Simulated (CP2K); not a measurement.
**C2H6O2Si (SMILES O=CC(O)[SiH3]): GFN0-xTB**

Aim: the energy difference between two shapes of C2H6O2Si at GFN0-xTB, from 2 runs. 

The results are computed with CP2K 2026.2.

3 further runs of the same task are left out: 3 set aside as unsound or not needed.

## Step 1: The molecule

C2H6O2Si has 11 atoms, charge 0, and is taken as a singlet. SMILES: `O=CC(O)[SiH3]`. The coordinates come from a GFN2-xTB relaxation. This is one conformer, not always the lowest.

Bond lengths: O1–C2 1.210 Å, C2–C3 1.468 Å, C3–O4 1.412 Å, C3–Si5 1.937 Å, C2–H6 1.104 Å, C3–H7 1.092 Å, O4–H8 0.972 Å, Si5–H9 1.457 Å, Si5–H10 1.459 Å, Si5–H11 1.465 Å. Some angles: O1–C2–C3 122.8°, C2–C3–O4 112.0°, C2–C3–Si5 109.7°, O4–C3–Si5 102.4°, O1–C2–H6 122.1°, C3–C2–H6 115.0°, C2–C3–H7 111.5°, O4–C3–H7 110.0°, Si5–C3–H7 111.0°, C3–O4–H8 105.8°.

## Step 2: A single-point energy at GFN0-xTB

The input, molecule.inp:

```
&GLOBAL
 PROJECT_NAME molecule
 RUN_TYPE ENERGY
 PRINT_LEVEL MEDIUM
&END GLOBAL

&FORCE_EVAL
 METHOD Quickstep
 &DFT
  CHARGE 0
  MULTIPLICITY 1
  &QS
   METHOD XTB
   EPS_DEFAULT 1.0E-10
   &XTB
    GFN_TYPE 0
    CHECK_ATOMIC_CHARGES F
   &END XTB
  &END QS
  &POISSON
   PERIODIC NONE
   POISSON_SOLVER ANALYTIC
  &END POISSON
  &SCF
   SCF_GUESS ATOMIC
   EPS_SCF 1.0E-06
   MAX_SCF 150
   ADDED_MOS 4
   &DIAGONALIZATION
    ALGORITHM STANDARD
   &END DIAGONALIZATION
   &MIXING
    METHOD DIRECT_P_MIXING
    ALPHA 0.4
   &END MIXING
  &END SCF
  &PRINT
   &MOMENTS
    PERIODIC F
    REFERENCE COM
    MAX_MOMENT 1
   &END MOMENTS
   &MO ON
    ENERGIES T
    OCCUPATION_NUMBERS T
    NDIGITS 6
    &EACH
     QS_SCF 0
    &END EACH
    ADD_LAST NUMERIC
   &END MO
   &HIRSHFELD OFF
   &END HIRSHFELD
  &END PRINT
 &END DFT
 &SUBSYS
  &CELL
   ABC [angstrom] 15.2 15.4 16.2
   PERIODIC NONE
  &END CELL
  &COORD
   O     -1.717370    -0.238710     1.464320
   C     -0.524950    -0.060500     1.360070
   C      0.259330    -0.572290     0.229810
   O     -0.475090    -1.493930    -0.548120
   Si     0.597880     0.860140    -1.029960
   H      0.044440     0.541130     2.089440
   H      1.193110    -1.027590     0.564850
   H     -1.377490    -1.486170    -0.186240
   H      1.269170     0.211930    -2.149090
   H     -0.707500     1.391860    -1.406530
   H      1.438460     1.874130    -0.388540
  &END COORD
  &TOPOLOGY
   &CENTER_COORDINATES
   &END CENTER_COORDINATES
  &END TOPOLOGY
 &END SUBSYS
&END FORCE_EVAL
```

Command:

```sh
$ OMP_NUM_THREADS=1 cp2k.psmp -i molecule.inp -o molecule.out
```

The log of the run:

```text
CP2K| version string:                                       CP2K version 2026.2
[...]
 GLOBAL| Method name                                                        CP2K
[...]
 GLOBAL| Run type                                                         ENERGY
[...]
                             - Atoms:                                         11
[...]
                             - Spherical basis functions:                     37
[...]
 Number of electrons:                                                         30
[...]
 TB_DIPOLE| Moment [Debye]          2.65548665       1.38966210      -0.97905493
 TB_DIPOLE| Derivative [a.u.]       0.00000000       0.00000000       0.00000000
[...]
 ENERGY| Total FORCE_EVAL ( QS ) energy [hartree]            -15.900119980946664
[...]
```

It took 1.1 s on 1 thread of Intel Xeon Platinum 8488C (Sapphire Rapids), shared host; peak memory 0.19 GiB.

## Step 3: The distorted shape at the same level

The input, mol.inp:

```
&GLOBAL
  PROJECT mol
  RUN_TYPE ENERGY
  PRINT_LEVEL MEDIUM
&END GLOBAL

&FORCE_EVAL
  METHOD Quickstep
  &DFT
    CHARGE 0
    MULTIPLICITY 1
    &QS
      METHOD XTB
      EPS_DEFAULT 1.0E-10
      &XTB
        GFN_TYPE 0
        CHECK_ATOMIC_CHARGES F
      &END XTB
    &END QS
    &POISSON
      PERIODIC NONE
      POISSON_SOLVER ANALYTIC
    &END POISSON
    &SCF
      SCF_GUESS ATOMIC
      EPS_SCF 1.0E-06
      MAX_SCF 150
      ADDED_MOS 4
      &DIAGONALIZATION
        ALGORITHM STANDARD
      &END DIAGONALIZATION
      &MIXING
        METHOD DIRECT_P_MIXING
        ALPHA 0.4
      &END MIXING
    &END SCF
    &PRINT
      &MOMENTS
        PERIODIC F
        REFERENCE COM
        MAX_MOMENT 1
      &END MOMENTS
      &MO ON
        ENERGIES T
        OCCUPATION_NUMBERS T
        NDIGITS 6
        &EACH
          QS_SCF 0
        &END EACH
        ADD_LAST NUMERIC
      &END MO
      &HIRSHFELD OFF
      &END HIRSHFELD
    &END PRINT
  &END DFT
  &SUBSYS
    &CELL
      ABC [angstrom] 15.1 15.4 16.3
      PERIODIC NONE
    &END CELL
    &COORD
      O     -1.719305    -0.283032     1.469487
      C     -0.478695    -0.072906     1.375246
      C      0.275455    -0.565935     0.237484
      O     -0.487940    -1.512687    -0.523126
      Si     0.637339     0.853176    -1.030600
      H      0.015031     0.537377     2.094672
      H      1.167424    -1.027722     0.559355
      H     -1.360019    -1.495013    -0.177684
      H      1.267356     0.209812    -2.159968
      H     -0.668460     1.409090    -1.426010
      H      1.401557     1.903372    -0.328315
    &END COORD
    &TOPOLOGY
      &CENTER_COORDINATES
      &END CENTER_COORDINATES
    &END TOPOLOGY
  &END SUBSYS
&END FORCE_EVAL
```

Command:

```sh
$ OMP_NUM_THREADS=1 cp2k.psmp -i mol.inp -o mol.out
```

The log of the run:

```text
CP2K| version string:                                       CP2K version 2026.2
[...]
 GLOBAL| Method name                                                        CP2K
[...]
 GLOBAL| Run type                                                         ENERGY
[...]
                             - Atoms:                                         11
[...]
                             - Spherical basis functions:                     37
[...]
 Number of electrons:                                                         30
[...]
 TB_DIPOLE| Moment [Debye]          3.87696786       1.55003325      -1.39409759
 TB_DIPOLE| Derivative [a.u.]       0.00000000       0.00000000       0.00000000
[...]
 ENERGY| Total FORCE_EVAL ( QS ) energy [hartree]            -15.894200613925801
[...]
```

Wall time 1.1 s (1 thread of Intel Xeon Platinum 8488C (Sapphire Rapids), shared host); peak memory 0.19 GiB.

## Step 4: What came out

Level: GFN0-xTB.

```
                                                  quantity         value
                                 first shape: total energy  -15.90012 Eh
    first shape: dipole moment (from atomic charges alone)        3.15 D
                                  first shape: HOMO energy     -10.66 eV
                                  first shape: LUMO energy      -7.54 eV
                                first shape: HOMO–LUMO gap       3.12 eV
                            first shape: dispersion energy  -8.29 kJ/mol
                             distorted shape: total energy  -15.89420 Eh
distorted shape: dipole moment (from atomic charges alone)        4.40 D
                              distorted shape: HOMO energy     -10.77 eV
                              distorted shape: LUMO energy      -7.85 eV
                            distorted shape: HOMO–LUMO gap       2.92 eV
                        distorted shape: dispersion energy  -8.25 kJ/mol
                    energy change with the atoms displaced      0.161 eV
```

In words: With the atoms displaced the energy rises by 0.16 eV (15.5 kJ/mol). The first shape isn't relaxed at this level, so the change isn't measured from a minimum. The dipole (first shape) comes from point charges on the atoms alone, without atomic dipoles, so it is partial. The dipole (distorted shape) comes from point charges on the atoms alone, without atomic dipoles, so it is partial.
